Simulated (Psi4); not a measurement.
# TPSS/6-31G(d) (spherical functions) run of SF6 (sulfur hexafluoride)

Aim: the vertical singlet–triplet gap of SF6 (sulfur hexafluoride) at TPSS/6-31G* (spherical functions), from 2 runs. 

The calculation is run with Psi4 1.11.

1 further run of the same task is left out (set aside as unsound or not needed). Runs told in other sessions of the task aren't counted.

### Step 1. The system as given

SF6: 7 atoms, total charge 0, spin state singlet. SMILES: `FS(F)(F)(F)(F)F`. The coordinates come from a PBE0-D4/def2-TZVP relaxation.

Bond lengths: F1–S2 1.565 Å, S2–F3 1.565 Å, S2–F4 1.565 Å, S2–F5 1.565 Å, S2–F6 1.565 Å, S2–F7 1.565 Å. Some angles: F1–S2–F3 90.0°, F1–S2–F4 90.0°, F1–S2–F5 180.0°, F1–S2–F6 90.0°, F1–S2–F7 90.0°, F3–S2–F4 180.0°, F3–S2–F5 90.0°, F3–S2–F6 90.0°, F3–S2–F7 90.0°, F4–S2–F5 90.0°.

### Step 2. Energy and forces at TPSS/6-31G(d) (spherical functions)

Input file calc.py:

```python
import psi4

psi4.set_memory(2200000000)
psi4.set_num_threads(1)
psi4.core.set_output_file('output.dat', False)

molecule = psi4.geometry("""
F     -0.566040    -1.308390     0.646140
S      0.000000     0.000000     0.000000
F      1.164640     0.012530     1.045590
F     -1.164600    -0.012550    -1.045640
F      0.565990     1.308430    -0.646120
F     -0.879260     0.858880     0.969040
F      0.879260    -0.858900    -0.969010
symmetry c1
""")

psi4.set_options({
    'puream': True,
    'e_convergence': 1e-09,
    'd_convergence': 1e-08,
    'scf_type': 'pk',
    'dft_radial_points': 99,
    'dft_spherical_points': 590,
})

E, wfn = psi4.gradient('tpss/6-31G*', return_wfn=True)
psi4.oeprop(wfn, 'WIBERG_LOWDIN_INDICES', 'QUADRUPOLE', 'DIPOLE')
print('gradient / Eh bohr^-1')
print(E.np.round(6))
print(f'energy = {wfn.energy():.10f} Eh')
```

Run with:

```bash
$ python calc.py
```

output.dat:

```text
[...]
  Running in c1 symmetry.
[...]
  Nuclear repulsion =  565.564093798421709
[...]
  Multiplicity = 1
[...]
  Nalpha       = 35
  Nbeta        = 35
[...]
    Number of basis functions: 102
[...]
   @RKS iter   1:  -996.94615833946409    6.80053e-01   7.99549e-03 DIIS/ADIIS
[...]
   @RKS iter   9:  -997.15624631255855    2.04636e-12   7.13179e-09 DIIS
[...]
  @RKS Final Energy:  -997.15624631255855
   => Energetics <=
    Nuclear Repulsion Energy =            565.5640937984217089
    One-Electron Energy =               -2509.3129941425841025
    Two-Electron Energy =                1035.4018483838854081
    DFT Exchange-Correlation Energy =     -88.8091943522815512
    Empirical Dispersion Energy =           0.0000000000000000
    VV10 Nonlocal Energy =                  0.0000000000000000
    Total Energy =                       -997.1562463125585509
[...]
  -Total Gradient:
     Atom            X                  Y                   Z
    ------   -----------------  -----------------  -----------------
       1        0.013472302108     0.031055076801    -0.015294971351
       2        0.000003343592    -0.000004677596     0.000000356533
       3       -0.027647016533    -0.000350265851    -0.024813281188
       4        0.027650718048     0.000346328255     0.024805338420
       5       -0.013476326374    -0.031045652887     0.015294953127
       6        0.020833575606    -0.020358153566    -0.022944092390
       7       -0.020836659096     0.020357407371     0.022951713975
[...]
 Multipole Moments:
 ------------------------------------------------------------------------------------
     Multipole            Electronic (a.u.)      Nuclear  (a.u.)        Total (a.u.)
 ------------------------------------------------------------------------------------
 L = 1.  Multiply by 2.5417464519 to convert [e a0] to [Debye]
 Dipole X            :          0.0000090            0.0000021            0.0000111
 Dipole Y            :         -0.0000092            0.0000000           -0.0000092
 Dipole Z            :          0.0000007            0.0000000            0.0000007
 Magnitude           :                                                    0.0000144
 L = 2.  Multiply by 1.3450342976 to convert [e a0^2] to [Debye ang]
 Quadrupole XX       :       -188.3462667          157.4718021          -30.8744647
 Quadrupole XY       :          0.0000591           -0.0002315           -0.0001724
[...]
```

Standard output:

```text
gradient / Eh bohr^-1
[[ 1.3472e-02  3.1055e-02 -1.5295e-02]
 [ 3.0000e-06 -5.0000e-06  0.0000e+00]
 [-2.7647e-02 -3.5000e-04 -2.4813e-02]
 [ 2.7651e-02  3.4600e-04  2.4805e-02]
 [-1.3476e-02 -3.1046e-02  1.5295e-02]
 [ 2.0834e-02 -2.0358e-02 -2.2944e-02]
 [-2.0837e-02  2.0357e-02  2.2952e-02]]
energy = -997.1562463126 Eh
```

Wall time 55 s (1 thread of AMD EPYC 7R43 (Zen 3), shared host); peak memory 1 GiB.

### Step 3. The triplet, same level

Input file f6s.xyz:

```xyz
7
F6S
F     -0.566040    -1.308390     0.646140
S      0.000000     0.000000     0.000000
F      1.164640     0.012530     1.045590
F     -1.164600    -0.012550    -1.045640
F      0.565990     1.308430    -0.646120
F     -0.879260     0.858880     0.969040
F      0.879260    -0.858900    -0.969010
```

Input file calc.py:

```python
import psi4

psi4.set_memory('2200 MB')
psi4.set_num_threads(1)
psi4.set_output_file('f6s.out', False)

with open('f6s.xyz') as f:
    atoms = ''.join(f.readlines()[2:])
geom = psi4.geometry('0 3\n' + atoms + 'symmetry c1')

options = {'basis': '6-31G*', 'reference': 'uks', 'puream': True, 'e_convergence': 1e-09, 'd_convergence': 1e-08, 'scf_type': 'pk', 'dft_radial_points': 99, 'dft_spherical_points': 590, 'maxiter': 100}
psi4.set_options(options)

E, wfn = psi4.gradient("TPSS", molecule=geom, return_wfn=True)
psi4.oeprop(wfn, "DIPOLE", "LOWDIN_CHARGES", "MAYER_INDICES", title="TPSS")
print('gradient / Eh bohr^-1')
print(E.np.round(6))
print(f'energy = {wfn.energy():.10f} Eh')
```

Run with:

```bash
$ python calc.py
```

f6s.out:

```text
[...]
  Running in c1 symmetry.
[...]
  Nuclear repulsion =  565.564093798421709
[...]
  Multiplicity = 3
[...]
  Nalpha       = 36
  Nbeta        = 34
[...]
    Number of basis functions: 102
[...]
   @UKS iter   1:  -996.72927974506786    8.96931e-01   6.55080e-03 ADIIS/DIIS
[...]
   @UKS iter  29:  -996.87267383932169   -4.20641e-12   9.56031e-09 DIIS
[...]
   @S^2 Observed:                2.001590753E+00
[...]
  @UKS Final Energy:  -996.87267383932169
   => Energetics <=
    Nuclear Repulsion Energy =            565.5640937984217089
    One-Electron Energy =               -2510.4656114305294068
    Two-Electron Energy =                1036.8876679014470028
    DFT Exchange-Correlation Energy =     -88.8588241086610395
    Empirical Dispersion Energy =           0.0000000000000000
    VV10 Nonlocal Energy =                  0.0000000000000000
    Total Energy =                       -996.8726738393216920
  UHF NO Occupations:
  HONO-2 :   34  A 1.9998900
  HONO-1 :   35  A 1.0000000
[...]
  -Total Gradient:
     Atom            X                  Y                   Z
    ------   -----------------  -----------------  -----------------
       1        0.051902057470     0.119888553996    -0.059261997422
       2       -0.000000000074     0.000000567756     0.000000176997
       3       -0.106768451118    -0.001107587152    -0.095818668583
       4        0.106769037380     0.001108547609     0.095818035340
       5       -0.051903702455    -0.119888922995     0.059262103900
       6        0.080628455440    -0.078635188759    -0.088756061491
       7       -0.080627458754     0.078634098925     0.088756435837
[...]
 Multipole Moments:
 ------------------------------------------------------------------------------------
     Multipole            Electronic (a.u.)      Nuclear  (a.u.)        Total (a.u.)
 ------------------------------------------------------------------------------------
 L = 1.  Multiply by 2.5417464519 to convert [e a0] to [Debye]
 Dipole X            :          0.0000021            0.0000021            0.0000042
 Dipole Y            :         -0.0000097            0.0000000           -0.0000097
 Dipole Z            :          0.0000030            0.0000000            0.0000030
 Magnitude           :                                                    0.0000109
[...]
```

Standard output:

```text
gradient / Eh bohr^-1
[[ 5.19020e-02  1.19889e-01 -5.92620e-02]
 [-0.00000e+00  1.00000e-06  0.00000e+00]
 [-1.06768e-01 -1.10800e-03 -9.58190e-02]
 [ 1.06769e-01  1.10900e-03  9.58180e-02]
 [-5.19040e-02 -1.19889e-01  5.92620e-02]
 [ 8.06280e-02 -7.86350e-02 -8.87560e-02]
 [-8.06270e-02  7.86340e-02  8.87560e-02]]
energy = -996.8726738393 Eh
```

Wall time 3.6 min (1 thread of AMD EPYC 7R43 (Zen 3), shared host); peak memory 1 GiB.

### Step 4. Summary of results

At TPSS/6-31G* (spherical functions):

| quantity | value |
| --- | --- |
| singlet: total energy | -997.15625 Eh |
| singlet: dipole moment | 0.00 D |
| singlet: HOMO energy | -9.77 eV |
| singlet: LUMO energy | -1.93 eV |
| singlet: HOMO–LUMO gap | 7.84 eV |
| singlet: largest force on an atom | 1.910 eV/Å |
| triplet: total energy | -996.87267 Eh |
| triplet: dipole moment | 0.00 D |
| triplet: HOMO energy (highest over α and β) | -1.80 eV |
| triplet: ⟨S²⟩ | 2.002 |
| triplet: largest force on an atom | 7.377 eV/Å |
| vertical energy of the triplet above the singlet | 7.716 eV |

At this shape the triplet lies 7.72 eV (745 kJ/mol) above the singlet. The largest force (singlet) is 1.91 eV/Å: the shape isn't a stationary point for this species at this level.
